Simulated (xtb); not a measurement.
# doublet GaSi2H7O+: levels of theory compared

Aim: a comparison of 3 runs (GFN2-xTB, GFN0-xTB, GFN1-xTB) of doublet GaSi2H7O+. 

The results are computed with xtb 6.7.1.

11 further runs of the same task are left out: 11 set aside as unsound or not needed.

**1. The structure to begin with**

The species is GaSi2H7O+ (11 atoms), meant as a doublet with charge +1. As SMILES of the parent species, `[SiH3][SiH2][O][GaH2]`. Geometry: a GFN2-xTB relaxation, a rough one for these elements and not checked as a minimum. This is one conformer, not always the lowest. That shape belongs to the parent species and isn't relaxed for this state.

Bond lengths: Si1–Si2 2.307 Å, Si2–O3 1.650 Å, O3–Ga4 1.719 Å, Si1–H5 1.471 Å, Si1–H6 1.470 Å, Si1–H7 1.467 Å, Si2–H8 1.471 Å, Si2–H9 1.472 Å, Ga4–H10 1.547 Å, Ga4–H11 1.547 Å. Some angles: Si1–Si2–O3 106.5°, Si2–O3–Ga4 174.5°, Si1–Si2–H8 116.0°, Si1–Si2–H9 116.1°, O3–Si2–H8 105.0°, O3–Si2–H9 104.9°, Si2–Si1–H5 114.0°, Si2–Si1–H6 114.3°, Si2–Si1–H7 110.1°, O3–Ga4–H10 116.9°.

**2. Energy and gradient at GFN2-xTB (run 1)**

input.inp

```
$chrg 1
$spin 1
$end
```

mol.coord

```
$coord
     -0.424923816383      3.756605460405      0.457748359168  si
     -2.262474602708     -0.161042460341     -0.074965435364  si
      0.076458319002     -2.205026928520     -0.343816771114  o
      2.688003131451     -4.133416849655     -0.459430215419  ga
      1.173576615176      4.556186378256     -1.671651729844  h
      1.200939849461      3.959637635235      2.700475323874  h
     -2.383303691117      5.699206121998      0.734574339165  h
     -3.788352859299     -1.091827063025      2.054037811162  h
     -3.774085427058     -0.498245190019     -2.385306800809  h
      3.204408589528     -5.510535865715     -2.986995598890  h
      4.289772789207     -4.371560135881      1.975330718071  h
$end
```

The run is started by

```sh
$ xtb mol.coord --input input.inp --grad --json --gfn 2 | tee xtb.out
```

Output:

```text
* xtb version 6.7.1
[...]
          :  # basis functions                  41          :
[...]
          :  # electrons                        23          :
[...]
          :  Hamiltonian                  GFN2-xTB          :
[...]
          :  net charge                          1          :
          :  unpaired electrons                  1          :
[...]
   *** convergence criteria satisfied after 17 iterations ***
[...]
         ::                     SUMMARY                     ::
         :::::::::::::::::::::::::::::::::::::::::::::::::::::
         :: total energy             -11.888703772067 Eh    ::
         :: gradient norm              0.087778521112 Eh/a0 ::
         :: HOMO-LUMO gap              4.016317757537 eV    ::
         ::.................................................::
         :: SCC energy               -11.965633008207 Eh    ::
         :: -> isotropic ES            0.151173441165 Eh    ::
         :: -> anisotropic ES         -0.007007287410 Eh    ::
         :: -> anisotropic XC          0.000696902801 Eh    ::
         :: -> dispersion             -0.005905183709 Eh    ::
         :: repulsion energy           0.076929236140 Eh    ::
         :: add. restraining           0.000000000000 Eh    ::
         :: total charge               1.000000000000 e     ::
         :::::::::::::::::::::::::::::::::::::::::::::::::::::
[...]
        12        1.0457           -0.5592547             -15.2181 (HOMO)
        13                         -0.4116577             -11.2018 (LUMO)
[...]
          | TOTAL ENERGY              -11.888703772067 Eh   |
          | GRADIENT NORM               0.087778521112 Eh/α |
          | HOMO-LUMO GAP               4.016317757537 eV   |
           -------------------------------------------------
[...]
```

Standard error:

```text
normal termination of xtb
```

Wall time 0.033 s (1 thread of Intel Xeon 6975P-C (Granite Rapids), shared host).

**3. Energy and forces at GFN0-xTB (run 2)**

.CHRG

```
1
```

.UHF

```
1
```

struc.xyz

```xyz
11
start
Si    -0.22486000     1.98791000     0.24223000
Si    -1.19725000    -0.08522000    -0.03967000
O      0.04046000    -1.16685000    -0.18194000
Ga     1.42243000    -2.18731000    -0.24312000
H      0.62103000     2.41103000    -0.88460000
H      0.63551000     2.09535000     1.42903000
H     -1.26119000     3.01589000     0.38872000
H     -2.00471000    -0.57777000     1.08695000
H     -1.99716000    -0.26366000    -1.26225000
H      1.69570000    -2.91605000    -1.58065000
H      2.27005000    -2.31333000     1.04530000
```

The run is started by

```sh
$ xtb --grad --gfn 0 -P 1 -- struc.xyz > run.log 2> xtb.err
```

Output:

```text
* xtb version 6.7.1
[...]
          :  # basis functions                  48          :
[...]
          :  # electrons                        23          :
[...]
 Zeroth order Hamiltonian       ...        0 min,  0.000 sec (  9.838%)
[...]
         ::                     SUMMARY                     ::
         :::::::::::::::::::::::::::::::::::::::::::::::::::::
         :: total energy             -10.397373476874 Eh    ::
         :: gradient norm              0.071958505472 Eh/a0 ::
         :: HOMO-LUMO gap              3.379432536686 eV    ::
         ::.................................................::
         :: H0 energy                -11.683497722066 Eh    ::
         :: repulsion energy           0.087692397932 Eh    ::
         :: electrostat energy         1.200841163396 Eh    ::
         :: -> Gsolv                   0.000000000000 Eh    ::
         ::    -> Gsasa                0.000000000000 Eh    ::
         ::    -> Gshift               0.000000000000 Eh    ::
         :: dispersion energy         -0.002409316137 Eh    ::
         :: short-range corr.          0.000000000000 Eh    ::
         :: add. restraining           0.000000000000 Eh    ::
         :: total charge               1.000000000000 e     ::
         :::::::::::::::::::::::::::::::::::::::::::::::::::::
[...]
        12        1.0000           -0.3817148             -10.3870 (HOMO)
        13                         -0.2575229              -7.0076 (LUMO)
[...]
          | TOTAL ENERGY              -10.397373476874 Eh   |
          | GRADIENT NORM               0.071958505472 Eh/α |
          | HOMO-LUMO GAP               3.379432536686 eV   |
           -------------------------------------------------
[...]
```

Standard error:

```text
normal termination of xtb
```

Run time: 0.029 s. Hardware: 1 thread of Intel Xeon 6975P-C (Granite Rapids), shared host.

**4. Energy and forces at GFN1-xTB (run 3)**

input.inp is that of step 2.

geom.xyz

```xyz
11

Si    -0.22486     1.98791     0.24223
Si    -1.19725    -0.08522    -0.03967
O      0.04046    -1.16685    -0.18194
Ga     1.42243    -2.18731    -0.24312
H      0.62103     2.41103    -0.88460
H      0.63551     2.09535     1.42903
H     -1.26119     3.01589     0.38872
H     -2.00471    -0.57777     1.08695
H     -1.99716    -0.26366    -1.26225
H      1.69570    -2.91605    -1.58065
H      2.27005    -2.31333     1.04530
```

The run is started by

```sh
$ xtb geom.xyz --input input.inp --grad --json --gfn 1 | tee out.txt
```

Output:

```text
* xtb version 6.7.1
[...]
          :  # basis functions                  48          :
[...]
          :  # electrons                        23          :
[...]
          :  Hamiltonian                  GFN1-xTB          :
[...]
          :  net charge                          1          :
          :  unpaired electrons                  1          :
[...]
   *** convergence criteria satisfied after 12 iterations ***
[...]
         ::                     SUMMARY                     ::
         :::::::::::::::::::::::::::::::::::::::::::::::::::::
         :: total energy             -13.129378379876 Eh    ::
         :: gradient norm              0.114293165307 Eh/a0 ::
         :: HOMO-LUMO gap              4.019445969497 eV    ::
         ::.................................................::
         :: SCC energy               -13.216771436539 Eh    ::
         :: -> electrostatic           0.111091081043 Eh    ::
         :: repulsion energy           0.091014251644 Eh    ::
         :: dispersion energy         -0.003621194980 Eh    ::
         :: halogen bond corr.         0.000000000000 Eh    ::
         :: add. restraining           0.000000000000 Eh    ::
         :: total charge               1.000000000000 e     ::
         :::::::::::::::::::::::::::::::::::::::::::::::::::::
[...]
        12        1.0013           -0.5705643             -15.5258 (HOMO)
        13                         -0.4228524             -11.5064 (LUMO)
[...]
          | TOTAL ENERGY              -13.129378379876 Eh   |
          | GRADIENT NORM               0.114293165307 Eh/α |
          | HOMO-LUMO GAP               4.019445969497 eV   |
           -------------------------------------------------
[...]
```

Standard error:

```text
normal termination of xtb
```

It took 0.038 s on 1 thread of Intel Xeon 6975P-C (Granite Rapids), shared host.

**5. Overview of the runs**

```
run     level  energy (Eh)  HOMO energy (eV)  LUMO energy (eV)  dispersion energy (kJ/mol)  wall time
  1  GFN2-xTB   -11.888704            -15.22            -11.20                      -15.50    0.033 s
  2  GFN0-xTB   -10.397373            -10.39             -7.01                       -6.33    0.029 s
  3  GFN1-xTB   -13.129378            -15.53            -11.51                       -9.51    0.038 s
```

**6. Outcome**

| quantity | value |
| --- | --- |
| run 3: total energy | -13.12938 Eh |
| run 3: HOMO energy (partly filled) | -15.53 eV |
| run 3: LUMO energy | -11.51 eV |
| run 3: dispersion energy | -9.51 kJ/mol |
| run 3: largest force on an atom | 3.778 eV/Å |

In words: Force-field and semi-empirical energies have zeros of their own, so their totals don't compare. All runs together took 0.1 s, the longest 0.038 s.
